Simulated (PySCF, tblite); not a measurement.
# 2-bromostyrene: geometry, infrared bands and NMR shifts

Aim: predict the infrared bands and NMR shifts of 2-bromostyrene (`C=Cc1ccccc1Br`).

The runs use tblite 0.8.0 and PySCF 2.14.0, with density-fitted response routines of our own; the level of theory stands in each step. All values are computed, except where a source is named. Atoms count from 0, in the outputs and in this text.

## Step 1: Starting geometry

16 atoms, charge 0, multiplicity 1; geometry from: force field or distance geometry start.

Bonds of the start (Å): C0–C1 1.34, C1–C2 1.45, C2–C3 1.42, C3–C4 1.39, C4–C5 1.39, C5–C6 1.40, C6–C7 1.41, C7–Br8 1.90, C7–C2 1.41, C0–H9 1.08, C0–H10 1.07, C1–H11 1.10, C3–H12 1.08, C4–H13 1.09, C5–H14 1.09, C6–H15 1.10.

## Step 2: Geometry optimisation with GFN2-xTB

Job settings and geometry (Å):

```
{"job": {"kind": "relax", "xc": "GFN2-xTB", "basis": "xTB"}, "charge": 0, "multiplicity": 1}
C      2.808800    -0.162200    -0.260500
C      1.771400    -0.509800     0.517800
C      0.382700    -0.180900     0.241000
C     -0.154100    -0.463000    -1.040400
C     -1.489100    -0.195600    -1.331900
C     -2.325600     0.373500    -0.382300
C     -1.819600     0.666300     0.885400
C     -0.476700     0.391100     1.204100
Br     0.111800     0.827000     2.955300
H      2.655700     0.412700    -1.166200
H      3.814500    -0.428800     0.006900
H      1.960600    -1.071500     1.445600
H      0.468900    -0.927500    -1.783900
H     -1.871700    -0.427700    -2.330600
H     -3.362500     0.598400    -0.615400
H     -2.482700     1.106900     1.643600
```

The run is started by

```sh
OMP_NUM_THREADS=1 python probes_run.py task.json out
```

One launch serves the whole session: the jobs run in the order shown.

**Question.** This job is followed by: GFN2-xTB harmonic vibrations, gas phase; GIAO PBE0/pcSseg-1 NMR shielding, non-relativistic, gas phase. What will the session give for the following? strongest single infrared mode (GFN2-xTB); zero-point energy (GFN2-xTB); 13C shifts against TMS (PBE0/pcSseg-1); 1H shifts against TMS (PBE0/pcSseg-1); 79Br shifts against HBr (PBE0/pcSseg-1).

The runs gave:

| quantity | value |
| --- | --- |
| strongest single infrared mode (GFN2-xTB) | 3098 cm⁻¹, 33 km/mol |
| zero-point energy (GFN2-xTB) | 75.0 kcal/mol |
| 13C shifts against TMS (PBE0/pcSseg-1) | 144.9, 144.8, 143.8, 139.2, 134.2, 133.0, 132.3, 123.3 ppm |
| 1H shifts against TMS (PBE0/pcSseg-1) | 7.89, 7.81, 7.60, 7.52, 7.47, 6.04, 5.72 ppm |
| 79Br shifts against HBr (PBE0/pcSseg-1) | 557 ppm |

In words: Over 70 steps the energy fell by 0.120 eV; of the close pairs, C6–C7 changed most, 1.407 to 1.383 Å. No mode is imaginary among the 42: a minimum at this level. The strongest single mode, at 3098 cm⁻¹, moves mainly H12 and H15. Unscaled tight-binding wavenumbers are off by several per cent, some by more. Its intensities can rank the bands wrongly. C7 stands next to heavy halogen, whose spin-orbit shielding this run leaves out, so the computed shift lies too far downfield, most of all for carbon beside Br or I. At PBE0/pcSseg-1: The largest span, 1248 ppm, is at Br8, where the paramagnetic term is -1058 ppm. NICS(1)zz of -25 ppm above the planar ring from C2 marks a diatropic (aromatic) ring current. Spin-orbit coupling is left out, which matters for shieldings and couplings at and beside the heavy atoms.

Wall-clock times with 16 atoms in the input: PBE0/pcSseg-1 NMR shielding in PySCF, 40 s, on one thread of Arm Neoverse V2. The hosts were shared, so the times are rough.
